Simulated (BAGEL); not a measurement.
# Be2H2Cl2O2 ((ClBe-mu-OH)2): HF/3-21G (density fitting with qzvpp-jkfit)

Aim: the energy change on altering one bond length of Be2H2Cl2O2 ((ClBe-mu-OH)2) at HF/3-21G (density fitting with qzvpp-jkfit), from 2 runs. 

The calculation is run with BAGEL 1.2.2.

5 further runs of the same task are left out: 1 that didn't finish, 4 set aside as unsound or not needed. Runs told in other sessions of the task aren't counted.

## (1) Starting point

Be2H2Cl2O2 has 8 atoms, charge 0, and is taken as a singlet. Geometry: a GFN2-xTB relaxation, a rough one for these elements and not checked as a minimum.

Bond lengths: Be1–Cl2 1.801 Å, Be1–O3 1.581 Å, O3–Be4 1.582 Å, Be4–Cl5 1.802 Å, Be1–O6 1.582 Å, Be4–O6 1.580 Å, O3–H7 0.954 Å, O6–H8 0.954 Å. Some angles: Cl2–Be1–O3 134.5°, Cl2–Be1–O6 134.5°, O3–Be1–O6 91.1°, Be1–O3–Be4 88.9°, O3–Be4–Cl5 134.4°, O3–Be4–O6 91.1°, Cl5–Be4–O6 134.5°, Be1–O6–Be4 88.9°, Be1–O3–H7 135.6°, Be4–O3–H7 135.5°.

## (2) A single-point energy at HF/3-21G (density fitting with qzvpp-jkfit)

calc.json reads:

```json
{ "bagel": [

{
  "title": "molecule",
  "basis": "3-21g",
  "df_basis": "qzvpp-jkfit",
  "angstrom": true,
  "geometry": [
    { "atom": "Be", "xyz": [      -0.372180,       0.943860,       0.445310 ] },
    { "atom": "Cl", "xyz": [      -0.968950,       2.479180,       1.173830 ] },
    { "atom": "O", "xyz": [       0.386630,       0.573560,      -0.891630 ] },
    { "atom": "Be", "xyz": [       0.371700,      -0.943440,      -0.444440 ] },
    { "atom": "Cl", "xyz": [       0.986270,      -2.476350,      -1.165430 ] },
    { "atom": "O", "xyz": [      -0.392110,      -0.574190,       0.889000 ] },
    { "atom": "H", "xyz": [       0.714540,       1.057170,      -1.645840 ] },
    { "atom": "H", "xyz": [      -0.725890,      -1.059800,       1.639210 ] }
  ]
},

{
  "title": "hf",
  "charge": 0
},

{
  "title": "print",
  "file": "orbitals.molden",
  "orbitals": true
}

]}
```

On the command line:

```
$ BAGEL_NUM_THREADS=1 BAGEL calc.json > calc.out
```

Standard output:

```text
* using 1 threads per process

  ===============================================================
  ===============================================================

  *** Geometry ***

  { "atom" : "Be", "xyz" : [     -0.703318,      1.783637,      0.841514 ] },
  { "atom" : "Cl", "xyz" : [     -1.831050,      4.684971,      2.218217 ] },
  { "atom" : "O", "xyz" : [      0.730625,      1.083871,     -1.684937 ] },
  { "atom" : "Be", "xyz" : [      0.702411,     -1.782843,     -0.839870 ] },
  { "atom" : "Cl", "xyz" : [      1.863780,     -4.679623,     -2.202344 ] },
  { "atom" : "O", "xyz" : [     -0.740981,     -1.085062,      1.679967 ] },
  { "atom" : "H", "xyz" : [      1.350285,      1.997762,     -3.110187 ] },
  { "atom" : "H", "xyz" : [     -1.371733,     -2.002732,      3.097658 ] },

  Number of auxiliary basis functions:      548

  Since a DF basis is specified, we compute 2- and 3-index integrals:
    o Being stored without compression. Storage requirement is 0.019 GB

  Number of basis functions:       66
  Number of electrons      :       60

    * METHOD: MOLECULE                             0.24

  *** RHF ***

  === Nuclear Repulsion ===
   263.3537052310

      * DIIS with orbital gradients will be used.

  === RHF iteration (3-21g) ===
      0      -1094.03617722          0.02325506           0.08
      1      -1094.17276528          0.01280580           0.07
      2      -1094.20923717          0.00118217           0.07
      3      -1094.20997604          0.00023583           0.07
      4      -1094.21002603          0.00005550           0.07
      5      -1094.21002933          0.00000898           0.07
      6      -1094.21002943          0.00000168           0.07
      7      -1094.21002943          0.00000029           0.07
      8      -1094.21002943          0.00000013           0.07
      9      -1094.21002943          0.00000004           0.07
     10      -1094.21002943          0.00000001           0.07
    * SCF iteration converged.

    * Permanent dipole moment:
           (    0.019811,     0.002283,     0.007634) a.u.

    * METHOD: HF                                   0.93

    * METHOD: PRINT                                0.01

  ===============================================================
```

It took 1.3 s on 1 thread of Arm Neoverse V1, shared host; peak memory 0.11 GiB.

## (3) The distorted shape

hf.json reads:

```json
{ "bagel": [

{
  "title": "molecule",
  "basis": "3-21g",
  "df_basis": "qzvpp-jkfit",
  "angstrom": true,
  "geometry": [
    { "atom": "Be", "xyz": [   -0.282666,    0.713565,    0.336034 ] },
    { "atom": "Cl", "xyz": [   -0.968950,    2.479180,    1.173830 ] },
    { "atom": "O", "xyz": [    0.476144,    0.343265,   -1.000906 ] },
    { "atom": "Be", "xyz": [    0.461214,   -1.173735,   -0.553716 ] },
    { "atom": "Cl", "xyz": [    1.075784,   -2.706645,   -1.274706 ] },
    { "atom": "O", "xyz": [   -0.302596,   -0.804485,    0.779724 ] },
    { "atom": "H", "xyz": [    0.804054,    0.826875,   -1.755116 ] },
    { "atom": "H", "xyz": [   -0.636376,   -1.290095,    1.529934 ] }
  ]
},
{
  "title": "hf"
},
{
  "title": "print",
  "file": "orbitals.molden",
  "orbitals": true
}

]}
```

On the command line:

```
$ BAGEL_NUM_THREADS=1 BAGEL hf.json > hf.out
```

Standard output:

```text
* using 1 threads per process

  ===============================================================
  ===============================================================

  *** Geometry ***

  { "atom" : "Be", "xyz" : [     -0.534161,      1.348442,      0.635012 ] },
  { "atom" : "Cl", "xyz" : [     -1.831050,      4.684971,      2.218217 ] },
  { "atom" : "O", "xyz" : [      0.899782,      0.648677,     -1.891438 ] },
  { "atom" : "Be", "xyz" : [      0.871568,     -2.218038,     -1.046372 ] },
  { "atom" : "Cl", "xyz" : [      2.032937,     -5.114818,     -2.408845 ] },
  { "atom" : "O", "xyz" : [     -0.571824,     -1.520256,      1.473465 ] },
  { "atom" : "H", "xyz" : [      1.519442,      1.562567,     -3.316689 ] },
  { "atom" : "H", "xyz" : [     -1.202576,     -2.437926,      2.891156 ] },

  Number of auxiliary basis functions:      548

  Since a DF basis is specified, we compute 2- and 3-index integrals:
    o Being stored without compression. Storage requirement is 0.019 GB

  Number of basis functions:       66
  Number of electrons      :       60

    * METHOD: MOLECULE                             0.25

  *** RHF ***

  === Nuclear Repulsion ===
   255.2583969744

      * DIIS with orbital gradients will be used.

  === RHF iteration (3-21g) ===
      0      -1094.03010124          0.02320520           0.08
      1      -1094.16875579          0.01273025           0.07
      2      -1094.20519822          0.00115946           0.07
      3      -1094.20588583          0.00024532           0.07
      4      -1094.20593742          0.00005239           0.07
      5      -1094.20594026          0.00000949           0.07
      6      -1094.20594037          0.00000206           0.07
      7      -1094.20594037          0.00000054           0.07
      8      -1094.20594037          0.00000014           0.07
      9      -1094.20594037          0.00000005           0.07
     10      -1094.20594037          0.00000002           0.07
     11      -1094.20594037          0.00000000           0.07
    * SCF iteration converged.

    * Permanent dipole moment:
           (   -0.145740,     0.427699,     0.209412) a.u.

    * METHOD: HF                                   1.01

    * METHOD: PRINT                                0.01

  ===============================================================
```

It took 1.4 s on 1 thread of Arm Neoverse V1, shared host; peak memory 0.11 GiB.

## (4) Summary of results

At HF/3-21G (density fitting with qzvpp-jkfit):

```
                                                           quantity           value
                                          first shape: total energy  -1094.21003 Eh
                                         first shape: dipole moment          0.05 D
                                           first shape: HOMO energy       -12.04 eV
                                           first shape: LUMO energy         3.96 eV
                                         first shape: HOMO–LUMO gap        16.01 eV
                                      distorted shape: total energy  -1094.20594 Eh
                                     distorted shape: dipole moment          1.27 D
                                       distorted shape: HOMO energy       -11.59 eV
                                       distorted shape: LUMO energy         3.56 eV
                                     distorted shape: HOMO–LUMO gap        15.16 eV
energy change with the Be1–Cl2 bond stretched from 1.801 to 2.071 Å        0.111 eV
```

**Reading.** With the Be1–Cl2 bond stretched from 1.801 to 2.071 Å the energy rises by 0.11 eV (10.7 kJ/mol). The first shape isn't relaxed at this level, so the change isn't measured from a minimum.
